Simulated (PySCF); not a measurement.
# BH6N2Sb: NMR shieldings, spin-spin couplings, relativistic core levels, part 2 of 2

PySCF 2.14.0. Atoms count from 0.

## 7. NMR shieldings: PBE0/pcJ-1 Sb:dyall-v2z, non-relativistic

Job settings and geometry (Å):

```
{"job": {"kind": "hnmr", "xc": "PBE0", "basis": {"default": "pcJ-1", "Sb": "dyall-v2z"}, "rel": "nr"}, "charge": 0, "multiplicity": 1}
N     -0.629112     1.149070     0.304718
B     -0.237333    -0.138655    -0.106367
N     -1.158878    -1.148794    -0.450569
Sb     1.976889    -0.677534    -0.254152
H     -1.594771     1.445563     0.380620
H      0.035975     1.861886     0.562903
H     -2.163821    -1.028887    -0.407780
H     -0.877912    -2.064054    -0.768234
H      2.262376    -0.340212     1.405853
H      2.438361     0.919173    -0.688745
```

Level: PBE0/pcJ-1 Sb:dyall-v2z GIAO NMR shielding, non-relativistic, Gaussian nuclei, gas phase.

Log:

```text
non-relativistic SCF
coarse grid: 38280 points
cycle   1  E = -6453.2227871897  dE = -1.940e+02  |g| = 7.520e+00  |ddm| = 3.185e+00
cycle   2  E = -6453.2769925362  dE = -5.421e-02  |g| = 2.253e+00  |ddm| = 1.125e+00
cycle   3  E = -6453.3569722990  dE = -7.998e-02  |g| = 1.064e+00  |ddm| = 1.221e+00
cycle   4  E = -6453.4512377922  dE = -9.427e-02  |g| = 2.040e-01  |ddm| = 7.093e-01
cycle   5  E = -6453.4591753264  dE = -7.938e-03  |g| = 4.198e-02  |ddm| = 1.679e-01
cycle   6  E = -6453.4594367277  dE = -2.614e-04  |g| = 5.844e-03  |ddm| = 2.462e-02
cycle   7  E = -6453.4594423010  dE = -5.573e-06  |g| = 1.478e-03  |ddm| = 8.254e-03
final grid: 79472 points
cycle   8  E = -6453.4595796819  dE =  1.374e-07  |g| = 1.831e-03  |ddm| = 4.250e-03
cycle   9  E = -6453.4595793222  dE =  3.597e-07  |g| = 2.247e-03  |ddm| = 4.238e-03
cycle  10  E = -6453.4595805877  dE = -1.265e-06  |g| = 1.305e-04  |ddm| = 2.237e-03
cycle  11  E = -6453.4595805907  dE = -2.998e-09  |g| = 7.628e-05  |ddm| = 2.013e-04
converged SCF energy = -6453.4595805907
check of the scalar solution
cycle   1  E = -6453.4595805907  dE = -6.453e+03  |FDS-SDF| = 7.628e-05
cycle   2  E = -6453.4595805898  dE =  8.577e-10  |FDS-SDF| = 1.041e-04
cycle   3  E = -6453.4595805920  dE = -2.125e-09  |FDS-SDF| = 5.284e-06
converged, E = -6453.4595805920

Field gradients (au) and densities at the nuclei (bohr^-3)
atom        Vxx        Vyy        Vzz        centre      nuclear mean
  0 N      0.2332     0.5879    -0.8211        202.826        202.820
  1 B     -0.0913    -0.1707     0.2620         70.584         70.583
  2 N      0.2226     0.5804    -0.8030        202.832        202.826
  3 Sb     0.9035     2.7425    -3.6460      92652.261      92336.408
  4 H     -0.1634    -0.2344     0.3978          0.470          0.470
  5 H     -0.1663    -0.2381     0.4044          0.471          0.471
  6 H     -0.1634    -0.2339     0.3973          0.471          0.471
  7 H     -0.1656    -0.2381     0.4037          0.472          0.472
  8 H     -0.0589    -0.0664     0.1253          0.392          0.392
  9 H     -0.0600    -0.0651     0.1251          0.393          0.393

Core orbital energies (eV)
atom   shell        mean    spread
  3 Sb 1s       -29260.730   0.000
  3 Sb 2s        -4370.810   0.000
  3 Sb 3s         -863.260   0.000
  3 Sb 4s         -143.616   0.000
  3 Sb 5s          -15.026   0.000
  3 Sb 2p        -4092.717   0.025
  3 Sb 3p         -747.366   0.070
  3 Sb 4p         -103.818   0.184
  3 Sb 3d         -532.916   0.059
  3 Sb 4d          -36.969   0.244

Shielding tensors (ppm)
atom      isotropic    diamagn.    paramagn.     s11        s22        s33       span
  0 N       183.82      319.34     -135.52     123.62     189.82     238.03     114.42
  1 B        71.00      194.14     -123.14      48.87      58.46     105.66      56.80
  2 N       181.79      318.77     -136.98     116.54     193.61     235.21     118.67
  3 Sb     3378.43     5227.93    -1849.50    3217.44    3432.70    3485.15     267.70
  4 H        28.68       30.87       -2.19      22.51      24.50      39.04      16.53
  5 H        28.71       31.58       -2.87      21.02      28.87      36.23      15.22
  6 H        28.83       30.44       -1.61      22.84      24.66      39.00      16.16
  7 H        28.66       30.51       -1.85      21.35      28.30      36.33      14.98
  8 H        28.65       28.77       -0.11      20.82      21.96      43.18      22.36
  9 H        28.90       29.05       -0.14      20.83      22.41      43.47      22.64
```

It took 45 s on 1 thread of Arm Neoverse V2, shared host; peak memory 1.2 GiB.

## 8. Spin-spin couplings: PBE0/pcJ-1 Sb:dyall-v2z, non-relativistic

Settings changed since step 7:

```diff
@@ -1,2 +1,2 @@
-{"job": {"kind": "hnmr", "xc": "PBE0", "basis": {"default": "pcJ-1", "Sb": "dyall-v2z"}, "rel": "nr"}, "charge": 0, "multiplicity": 1}
+{"job": {"kind": "hj", "xc": "PBE0", "basis": {"default": "pcJ-1", "Sb": "dyall-v2z"}, "rel": "nr", "atoms": [3]}, "charge": 0, "multiplicity": 1}
 N     -0.629112     1.149070     0.304718
```

Method: PBE0/pcJ-1 Sb:dyall-v2z indirect spin-spin coupling, non-relativistic, Gaussian nuclei, gas phase.

Log:

```text
non-relativistic SCF
coarse grid: 38280 points
cycle   1  E = -6453.2227871897  dE = -1.940e+02  |g| = 7.520e+00  |ddm| = 3.185e+00
cycle   2  E = -6453.2769925362  dE = -5.421e-02  |g| = 2.253e+00  |ddm| = 1.125e+00
cycle   3  E = -6453.3569722990  dE = -7.998e-02  |g| = 1.064e+00  |ddm| = 1.221e+00
cycle   4  E = -6453.4512377922  dE = -9.427e-02  |g| = 2.040e-01  |ddm| = 7.093e-01
cycle   5  E = -6453.4591753264  dE = -7.938e-03  |g| = 4.198e-02  |ddm| = 1.679e-01
cycle   6  E = -6453.4594367277  dE = -2.614e-04  |g| = 5.844e-03  |ddm| = 2.462e-02
cycle   7  E = -6453.4594423010  dE = -5.573e-06  |g| = 1.478e-03  |ddm| = 8.254e-03
final grid: 79472 points
cycle   8  E = -6453.4595796819  dE =  1.374e-07  |g| = 1.831e-03  |ddm| = 4.250e-03
cycle   9  E = -6453.4595793222  dE =  3.597e-07  |g| = 2.247e-03  |ddm| = 4.238e-03
cycle  10  E = -6453.4595805877  dE = -1.265e-06  |g| = 1.305e-04  |ddm| = 2.237e-03
cycle  11  E = -6453.4595805907  dE = -2.998e-09  |g| = 7.628e-05  |ddm| = 2.013e-04
converged SCF energy = -6453.4595805907
two-component SCF
cycle   1  E = -6453.4595805907  dE = -6.453e+03  |FDS-SDF| = 7.628e-05
cycle   2  E = -6453.4595805899  dE =  8.458e-10  |FDS-SDF| = 1.041e-04
cycle   3  E = -6453.4595805920  dE = -2.161e-09  |FDS-SDF| = 5.282e-06
converged, E = -6453.4595805920

Indirect spin-spin couplings
  i        j     bonds      J/Hz   K/1e19 T2/J   anisotropy/Hz
  3 121Sb   0  15N    2        9.63      -32.84       -21.8
  3 121Sb   1  11B    1       40.59       43.72       264.8
  3 121Sb   2  15N    2      -43.54      148.42       -10.4
  3 121Sb   4   1H    3        1.68        0.58        34.2
  3 121Sb   5   1H    3        0.60        0.21         6.9
  3 121Sb   6   1H    3       47.60       16.45        24.1
  3 121Sb   7   1H    3        8.15        2.82       -11.6
  3 121Sb   8   1H    1      117.75       40.70       431.9
  3 121Sb   9   1H    1      119.79       41.40       430.6
```

Wall time 89 s (1 thread of Arm Neoverse V2, shared host); peak memory 0.98 GiB.

## 9. Shieldings side by side

```tsv
run	Sb3	B1	H9	H8	N0	N2	H4	time
step 3, PBE0/pcJ-1 Sb:dyall-v2z, spin–orbit	4279.1	74.3	32.2	32.0	181.0	184.5	28.3	2.7 min
step 6, PBE0/pcJ-1 Sb:dyall-v2z, spin-free	3375.1	70.3	28.7	28.5	184.3	184.2	28.7	47 s
step 7, PBE0/pcJ-1 Sb:dyall-v2z, non-relativistic	3378.4	71.0	28.9	28.7	183.8	181.8	28.7	45 s
```

## 10. Results

What follows sums up all 2 parts.

```
                                                                     quantity                                        value
                                                                  point group                                           C1
                                         rotational constants (main isotopes)                         8.23, 1.93, 1.60 GHz
energy from spin-orbit coupling (step 3, PBE0/pcJ-1 Sb:dyall-v2z, spin–orbit)                                   -0.9544 Eh
                     shieldings (step 3, PBE0/pcJ-1 Sb:dyall-v2z, spin–orbit)  N0 181.0, B1 74.3, N2 184.5, Sb3 4279.1 ppm
                                        surface potential, least and greatest                           -0.83 V and 1.81 V
energy from spin-orbit coupling (step 4, PBE0/pcJ-1 Sb:dyall-v2z, spin–orbit)                                   -0.9544 Eh
       largest reduced coupling (step 4, PBE0/pcJ-1 Sb:dyall-v2z, spin–orbit)      Sb3–N2: J = -48.8 Hz, K = 166·10¹⁹ T²/J
       Sb3 3d5/2 binding energy (step 5, PBE0/pcJ-1 Sb:dyall-v2z, spin–orbit)                     532.2 eV, 3d3/2 541.8 eV
energy from spin-orbit coupling (step 5, PBE0/pcJ-1 Sb:dyall-v2z, spin–orbit)                                   -0.9544 Eh
                      shieldings (step 6, PBE0/pcJ-1 Sb:dyall-v2z, spin-free)  N0 184.3, B1 70.3, N2 184.2, Sb3 3375.1 ppm
               shieldings (step 7, PBE0/pcJ-1 Sb:dyall-v2z, non-relativistic)  N0 183.8, B1 71.0, N2 181.8, Sb3 3378.4 ppm
 largest reduced coupling (step 8, PBE0/pcJ-1 Sb:dyall-v2z, non-relativistic)      Sb3–N2: J = -43.5 Hz, K = 148·10¹⁹ T²/J
```

In words: Over 8 steps the energy fell by 0.120 eV; of the close pairs, Sb3–H9 changed most, 1.677 to 1.718 Å. In step 3, Sb3 has the widest tensor, 381 ppm. Couplings to heavy atoms from non-relativistic runs lack large relativistic terms. Sb3 moves most between the runs, by 904 ppm; the labels say what changes from run to run.
